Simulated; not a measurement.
# ZrH2 (fluorite): exact exchange against the cheap answer, part 4 of 4

How far do hybrid functionals move ZrH2 (fluorite) from its cheap description, and at what price? The cell was built by placing the elements on the sites of a structure type; the runs don't test whether it is the stable form.

DFT at several levels, plane waves, PAW. Earlier steps stand in the parts before.

### 5 PBE0 form (fraction 0.5)

input.yaml reads:

```yaml
crystal:
  lattice:
    - [0.0, 2.4044520248, 2.4044520248]
    - [2.4044520248, 0.0, 2.4044520248]
    - [2.4044520248, 2.4044520248, 0.0]
  atoms:
    - { symbol: Zr, position: [0.0, 0.0, 0.0] }
    - { symbol: H, position: [0.25, 0.25, 0.25] }
    - { symbol: H, position: [0.75, 0.75, 0.75] }
basis:
  ecutwfc: 420
  ecutrho_ratio: 4
kpoints:
  mp_grid: { grid: [6, 6, 6] }
hamiltonian:
  xc: { exchange: pbe, correlation: pbe, exx: { coeff: 0.5 } }
scf:
  occupations: { method: gaussian, width: 0.05 }
  n_extra_bands: 10
output:
  forces: true
  stress: true
  eigenvalues: true
  populations: true
  dos: { projected: true, de: 0.02 }
```

Started as:

```bash
$ dft run input.yaml --threads 4 --pin off --max-ram 6144MiB --backend cpu --events-out ev --progress --plain --runs-dir out
```

Standard output:

```text
Warning: output.stress: scf.convergence.dr2_threshold = 1e-7 eV (the SCF's general default) is looser than the 3e-10 eV advised for a printed stress (1e-10 eV for each atom of the cell: 3). What an SCF threshold leaves in a stress goes as its square root, and in the free energy as the threshold itself, and one threshold admits the most on a small cell: of the crystals measured, under no hybrid functional and no lock of the moments, on runs that ended without the residual-converged pass, on stresses that held no estimate of that error, the worst erred by over 100 MPa in a component at 1e-7 eV an atom and by under 5 at 1e-10. Set scf.convergence.dr2_threshold to 3e-10 eV or tighter. The threshold is an SCF's pass mark: one that does not reach it within its budget of iterations ends unconverged, or closes short of it on a stop that the run arms, and scf.convergence.dr2_threshold's page says what that costs each kind of run
Warning: output.stress: scf.exx.energy_threshold = 1e-6 eV is looser than the 3e-8 eV advised for a stress under a hybrid functional (1e-8 eV for each atom of the cell: 3). Every SCF of the exchange loop can meet its threshold on dr2 while the loop round them stops early: no threshold on dr2 bounds what that leaves in the stress. Set scf.exx.energy_threshold to 3e-8 eV or tighter. The threshold is the loop's pass mark: a loop that does not reach it within its budget of cycles ends unconverged, and scf.exx.energy_threshold's page has the law
Warning: RAYON_NUM_THREADS=4 ignored (pool sized by the plan → 4); use --threads N
scf.n_extra_bands = 10 over 7 filled bands (N_el = 14.0): the run solves 17 bands
Engine: dft, x86_64-unknown-linux-gnu
Pseudopotentials: kind: paw
Pseudopotential: Zr, paw, valence charge 12, recommended cutoff 420 eV (normal), Zr.paw
Pseudopotential: H, paw, valence charge 1, recommended cutoff 420 eV (normal), H.paw
Functional definition: unnamed
  parameter a_1 = 0.5
  exchange = (1 - a_1)*pbe_x + a_1*exact_x
  correlation = pbe_c
Crystal: 3 atoms, lattice volume = 27.802 Å³
Basis set: ecut = 420 eV, 537 PW (Γ), exchange–correlation on 48×48×48 points (8 copies of the dense FFT grid, shifted against one another)
Bands: 17, of which v1, the nominal top of the filled ones, is band 7 counted from 1 (6 counted from 0)
Symmetry: 48 space group operations
Space group: Fm-3m (ITA 225), of the structure as read, at distance tolerance 3.0e-5 Å
k-points: 16 of 216
Non-local potential: Zr, projectors of the file, l = 0: 3, l = 1: 2, l = 2: 2, l = 3: 2
Non-local potential: H, projectors of the file, l = 0: 2, l = 1: 1
PAW form: soft (Blöchl's): semilocal exchange-correlation on the pseudo side does not see the compensation charge
PAW frozen core: Zr, regenerated for the run's functional, and the local potential with it (the file was generated under x = pbe(κ = 0.804, μ = 0.2195149727645171), c = pbe(β = 0.06672455060314922))
PAW one-centre angular grid: Zr, 590 points (default); XC on 64 Gauss nodes
PAW one-centre angular grid: H, 110 points (default); XC on 64 Gauss nodes
Initial density: superposition of atomic densities (neutral atoms: chi_scale 0, normalization atom), corrected by the library's trained network
Initial wavefunctions: pseudopotential atomic-orbital guess
Functional: x = pbe(κ = 0.804, μ = 0.2195149727645171), c = pbe(β = 0.06672455060314922), warm-up for x = 0.5 pbe(κ = 0.804, μ = 0.2195149727645171) + 0.5 exact, c = pbe(β = 0.06672455060314922)
SCF iter   1: F=—  HF=-4217.287321 eV  |F-HF|=—  |Δ(HF+E_count)|=         —  Δρ=3.38e-3  dr2=2.78e-3  ethr=1.77e-3  ⟨swp⟩=8.5  Hψ=1269  notcnv=0
preconditioner: auto → none  [metal: Δε(μ)=0.016 eV  Ē_g=13.626 eV  σ=0.050 eV  W_gap=0.18  n_scr=8 (ndim 8)  ℏωp=17.3 eV  f_vac=0.000  D(μ)=3.26/eV (n_scr^D=58)  sad-step TF]
SCF iter   2: F=—  HF=-4217.287446 eV  |F-HF|=—  |Δ(HF+E_count)|=   1.25e-4  Δρ=1.99e-3  dr2=1.10e-3  ethr=1.99e-5  ⟨swp⟩=2.8  Hψ=478  notcnv=0  defer=6
iter 3 solved again at ethr=6.22e-8 eV; its pass at ethr=7.85e-6 eV (dr2=8.71e-6 eV) is discarded
SCF iter   3: F=—  HF=-4217.287386 eV  |F-HF|=—  |Δ(HF+E_count)|=   6.01e-5  Δρ=2.49e-4  dr2=9.81e-6  ethr=6.22e-8  ⟨swp⟩=3.1  Hψ=916  notcnv=0
SCF iter   4: F=—  HF=-4217.287388 eV  |F-HF|=—  |Δ(HF+E_count)|=   2.48e-6  Δρ=6.62e-5  dr2=1.60e-6  ethr=6.22e-8  ⟨swp⟩=2.4  Hψ=397  notcnv=0
SCF iter   5: F=—  HF=-4217.287387 eV  |F-HF|=—  |Δ(HF+E_count)|=   6.51e-7  Δρ=1.47e-5  dr2=2.68e-8  ethr=1.14e-8  ⟨swp⟩=2.6  Hψ=403  notcnv=0
SCF iter   6: F=-4217.287387 eV  HF=-4217.287387 eV  |F-HF|=1.74e-10  |Δ(HF+E_count)|=   4.52e-9  Δρ=1.52e-6  dr2=2.22e-10  ethr=1.92e-10  ⟨swp⟩=3.0  Hψ=481  notcnv=0
SCF 1 converged in 6 iterations: F = -4217.287387 eV  dr2 = 2.22e-10
Initial density: handed on by an earlier stage of this run
Initial wavefunctions: those handed on with the density
Functional: x = 0.5 pbe(κ = 0.804, μ = 0.2195149727645171) + 0.5 exact, c = pbe(β = 0.06672455060314922)
Frozen-core exchange: fock
iter 1 solved again at ethr=5.21e-4 eV; its pass at ethr=1.00e-1 eV (dr2=7.29e-2 eV) is discarded
SCF iter   1: F=—  HF=-4221.595060 eV  |F-HF|=—  |Δ(HF+E_count)|=         —  Δρ=1.30e-2  dr2=1.34e-1  ethr=5.21e-4  ⟨swp⟩=3.4  Hψ=1196  notcnv=0
preconditioner: auto → none  [metal: Δε(μ)=0.011 eV  Ē_g=18.179 eV  σ=0.050 eV  W_gap=0.12  n_scr=8 (ndim 8)  ℏωp=17.3 eV  f_vac=0.000  D(μ)=3.30/eV (n_scr^D=58)]
SCF iter   2: F=—  HF=-4221.557212 eV  |F-HF|=—  |Δ(HF+E_count)|=   3.78e-2  Δρ=3.16e-3  dr2=3.60e-2  ethr=5.21e-4  ⟨swp⟩=3.0  Hψ=679  notcnv=0
[... 3 lines left out ...]
SCF 2 converged in 5 iterations: F = -4221.556183 eV  dr2 = 2.82e-8
hybrid outer 1: dexx = +2.676e-2 eV, tail = 5.42e-2 eV
Frozen-core exchange: fock
[... 1 line left out ...]
preconditioner: auto → none  [insulator: Δε(μ)=0.210 eV  Ē_g=18.138 eV  σ=0.050 eV  W_gap=1.00  n_scr=8 (ndim 8)  ℏωp=17.3 eV  f_vac=0.000  D(μ)=0.04/eV (n_scr^D=0)]
[... 3 lines left out ...]
SCF 3 converged in 4 iterations: F = -4221.599371 eV  dr2 = 1.00e-8
  Residual-converged pass: ⟨swp⟩=3.0  Hψ=484  notcnv=0  max |occ|·‖R‖ = 2.3e-6 eV (tolerance 2.4e-6 eV)  dr2=1.01e-8  dr2_onsite=1.66e-10  max |Δocc| = 7.5e-12
hybrid outer 2: dexx = +3.603e-2 eV, tail = inf eV, Δε = 1.51e-1 eV (about 1.82e-1 eV left of the loop's levels)
Frozen-core exchange: fock
[... 1 line left out ...]
preconditioner: auto → none  [insulator: Δε(μ)=1.015 eV  Ē_g=18.152 eV  σ=0.050 eV  W_gap=1.00  n_scr=8 (ndim 8)  ℏωp=17.3 eV  f_vac=0.000  D(μ)=0.00/eV (n_scr^D=0)]
[... 2 lines left out ...]
SCF 4 stopped early in 3 iterations: F = -4221.636833 eV  dr2 = 3.03e-5
hybrid outer 3: dexx = +4.953e-4 eV, tail = inf eV, Δε = 4.12e-1 eV (about 1.67e-1 eV left of the loop's levels)
Frozen-core exchange: fock
[... 1 line left out ...]
preconditioner: auto → none  [insulator: Δε(μ)=1.015 eV  Ē_g=18.151 eV  σ=0.050 eV  W_gap=1.00  n_scr=8 (ndim 8)  ℏωp=17.3 eV  f_vac=0.000  D(μ)=0.00/eV (n_scr^D=0)]
SCF iter   2: F=—  HF=-4221.636644 eV  |F-HF|=—  |Δ(HF+E_count)|=   1.42e-6  Δρ=1.56e-5  dr2=1.47e-5  ethr=1.98e-8  ⟨swp⟩=2.8  Hψ=401  notcnv=0
SCF iter   3: F=—  HF=-4221.636887 eV  |F-HF|=—  |Δ(HF+E_count)|=   2.43e-4  Δρ=3.95e-5  dr2=7.70e-7  ethr=1.39e-10  ⟨swp⟩=4.1  Hψ=746  notcnv=0
SCF iter   4: F=—  HF=-4221.636887 eV  |F-HF|=—  |Δ(HF+E_count)|=   1.36e-7  Δρ=4.37e-6  dr2=4.76e-7  ethr=1.39e-10  ⟨swp⟩=3.2  Hψ=508  notcnv=0
SCF iter   5: F=—  HF=-4221.636889 eV  |F-HF|=—  |Δ(HF+E_count)|=   1.88e-6  Δρ=1.59e-5  dr2=9.83e-8  ethr=1.44e-11  ⟨swp⟩=4.1  Hψ=696  notcnv=0
SCF iter   6: F=—  HF=-4221.636889 eV  |F-HF|=—  |Δ(HF+E_count)|=   1.39e-8  Δρ=3.68e-7  dr2=6.58e-8  ethr=1.44e-11  ⟨swp⟩=3.0  Hψ=502  notcnv=0
Mixer restart at iter 6: flushing history
SCF iter   7: F=—  HF=-4221.636889 eV  |F-HF|=—  |Δ(HF+E_count)|=   2.08e-7  Δρ=6.64e-6  dr2=1.57e-8  ethr=1.00e-12  ⟨swp⟩=4.1  Hψ=595  notcnv=0
SCF iter   8: F=-4221.636889 eV  HF=-4221.636889 eV  |F-HF|=3.41e-10  |Δ(HF+E_count)|=   3.11e-8  Δρ=2.65e-6  dr2=2.77e-9  ethr=1.00e-12  ⟨swp⟩=3.7  Hψ=519  notcnv=0
SCF 5 converged in 8 iterations: F = -4221.636889 eV  dr2 = 2.77e-9
  Residual-converged pass: ⟨swp⟩=2.0  Hψ=336  notcnv=0  max |occ|·‖R‖ = 2.3e-6 eV (tolerance 2.4e-6 eV)  dr2=2.77e-9  dr2_onsite=5.37e-11  max |Δocc| = 6.3e-56
hybrid outer 4: dexx = +1.137e-5 eV, tail = 2.40e-7 eV, Δε = 6.04e-3 eV (about 7.72e-4 eV left of the loop's levels)
Frozen-core exchange: fock
SCF iter   1: F=—  HF=-4221.636889 eV  |F-HF|=—  |Δ(HF+E_count)|=         —  Δρ=4.99e-6  dr2=2.36e-9  ethr=9.52e-10  ⟨swp⟩=4.6  Hψ=686  notcnv=0
SCF iter   2: F=-4221.636889 eV  HF=-4221.636889 eV  |F-HF|=4.00e-10  |Δ(HF+E_count)|=  5.99e-10  Δρ=2.96e-6  dr2=7.26e-10  ethr=1.34e-11  ⟨swp⟩=2.6  Hψ=401  notcnv=0  defer=1
SCF 6 converged in 2 iterations: F = -4221.636889 eV  dr2 = 7.26e-10
  Residual-converged pass: ⟨swp⟩=2.1  Hψ=384  notcnv=0  max |occ|·‖R‖ = 2.3e-6 eV (tolerance 2.4e-6 eV)  dr2=7.32e-10  dr2_onsite=5.49e-11  max |Δocc| = 3.6e-56
hybrid outer 5: dexx = +2.313e-9 eV, tail = 2.54e-9 eV, Δε = 7.09e-5 eV (about 5.98e-5 eV left of the loop's levels), ΔF = 3.61e-19 eV/Å (tail 6.51e-4)
hybrid SCF converged: 5 outer / 22 inner (+6 warm-up), last move |dexx| = 2.31e-9 eV, tail = 2.54e-9 eV
Stability not checked: this state was not tested for a lower state beside it, because the functional holds exact exchange (a hybrid, or Hartree-Fock), whose exchange loop this test does not read (fock_operator; see scf.lower_state_search)
Free energy (F): -4221.636889 eV
Frozen-core exchange: fock
Harris-Foulkes:  -4221.636889 eV  (|F-HF|=4.00e-10)
Internal energy: -4221.636889 eV  (E = F + TS)
E sigma→0 (E₀):  -4221.636889 eV
Fermi energy:    13.570099 eV
--- Per-component energies (eV) ---
  E_band       = -171.746838
  E_kinetic    = 360.624959
  E_local      = -658.876954  (includes V_loc(G=0)·N_el)
  E_nonlocal   = 79.292737
  E_hartree    = 200.354676
  E_xc         = -98.755930
  E_vxc        = -117.693449  (∫ρ·V_xc dr)
  E_exx        = -81.495302  (= α·E_x^exact, valence–valence)
  E_paw        = -2958.922872  (= ΣΔE_a)
  E_vpaw       = -72.810205  (= ΣTr[D̂ρ^β])
  E_aug_tail   = -0.002628  (compensation charges beyond the density's cutoff)
  E_ewald      = -1063.095108
  E_core_change = -0.760468  (= ΣΔE_core)
  E_smearing   = -0.000000  (= −TS)
  E_closure    = -0.000000  (closes the sum)
  Σ components = -4221.636889   (vs F -4221.636889, Δ=9.09e-13)
--- Forces (eV/Å), atoms counted from 1 ---
  atom   1  Zr    -0.00000000     0.00000000     0.00000000
  atom   2  H      0.00000000     0.00000000     0.00000000
  atom   3  H      0.00000000    -0.00000000     0.00000000
  max |Σ_I F_I| component: 1.81e-19 eV/Å
--- Stress (GPa, compression-positive) ---
       -5.353026       0.000000      -0.000000
        0.000000      -5.353026       0.000000
        0.000000       0.000000      -5.353026
  P = ⅓ Tr σ = -5.3530 GPa (-53.530 kbar)
--- Band table (eV; the first three rows and the last of 16) ---
  k-point 0: bands = ["-44.6881", "-19.5803", "-19.5803", "-19.5803", "-0.5932", "9.8977", "13.0646", "13.0646", "13.0646", "16.9718", "16.9718", "25.9812", "27.2468", "27.2468", "27.2468", "36.9927", "36.9927"]
  k-point 1: bands = ["-44.6624", "-19.8139", "-19.6051", "-19.6051", "0.2100", "7.3953", "14.0797", "14.0797", "16.5741", "16.5741", "17.0198", "23.1318", "28.8249", "28.8249", "29.2739", "33.4251", "33.4251"]
  k-point 2: bands = ["-44.6096", "-20.2546", "-19.6494", "-19.6494", "1.7881", "5.6223", "12.9230", "12.9230", "17.5067", "17.5067", "18.8328", "23.0576", "25.5841", "28.8585", "28.8585", "32.3415", "32.3415"]
  k-point 15: bands = ["-44.5497", "-20.2903", "-19.9905", "-19.8585", "3.9301", "4.9526", "8.4007", "16.0955", "19.0927", "19.6987", "20.8442", "21.5374", "24.8516", "26.6154", "29.8207", "31.5815", "34.8272"]
--- Löwdin populations: 3 sites ---
  site symbol       q [e]
     0     Zr     11.4892
     1      H      1.2104
     2      H      1.2104
  spilling = 0.006433 (of n_electrons = 14.000000)
```

Wall time 7.8 s (4 threads of Intel Xeon Platinum 8488C (Sapphire Rapids), shared host); peak memory 0.94 GiB.

Result: volume 9.267 Å³/atom, pressure -5.35 GPa, no gap.

Counts of states by energy window, in eV from the Fermi level:

| from | to | total | Zr 4d |
| --- | --- | --- | --- |
| -7 | -6 | 0.08 | 0.03 |
| -6 | -5 | 0.11 | 0.08 |
| -5 | -4 | 0.48 | 0.44 |
| -4 | -3 | 0.47 | 0.43 |
| -3 | -2 | 0.43 | 0.39 |
| -2 | -1 | 0.29 | 0.27 |
| -1 | 0 | 0.21 | 0.20 |
| 0 | 1 | 0.52 | 0.51 |
| 1 | 2 | 0.93 | 0.87 |
| 2 | 3 | 0.88 | 0.80 |
| 3 | 4 | 0.86 | 0.79 |
| 4 | 5 | 1.36 | 1.15 |
| 5 | 6 | 1.51 | 1.20 |

Below -7 eV the file holds 2.5 more states, down to its end at -10 eV.

The projection uses the shells of the potentials' files: it has no valence p orbitals on Zr, so such weight is missing from the shares.

### 6 All levels side by side

The summary covers parts 1 to 4.

| level | exact exchange | gap on the mesh (eV) | change of gap (eV) | pressure (GPa) | wall time | CPU time |
| --- | --- | --- | --- | --- | --- | --- |
| PBE | 0.00 | metal | 0 | -0.1 | 0.29 s | 0.65 s |
| HSE06 form (fraction 0.5) | 0.50 | metal | 0 | -5.2 | 6.7 s | 21 s |
| HSE06 form (screening 0.3 Å⁻¹) | 0.25 | metal | 0 | -2.5 | 6 s | 19 s |
| PBE0 form (fraction 0.5) | 0.50 | metal | 0 | -5.4 | 7.8 s | 26 s |

Changes count from PBE. Times are on 4 threads of Intel Xeon Platinum 8488C (Sapphire Rapids), shared host; the hybrid runs also made densities of states.

Every hybrid shown leaves the cell metallic on this mesh. The pressure spans -5.4 to -0.1 GPa, negative where a level wants a smaller cell on this coarse mesh, whose own error is in all of them. «metal» means no gap on the mesh; bands that overlap can still move apart without opening one. The median run with exact exchange took 33 times the CPU time of the cheap one. Gaps are over this coarse mesh alone, and total energies of different levels can't be compared. The program warned that the SCF threshold is loose for the stress of this hybrid run. For a metal under a hybrid functional this mesh is coarse.
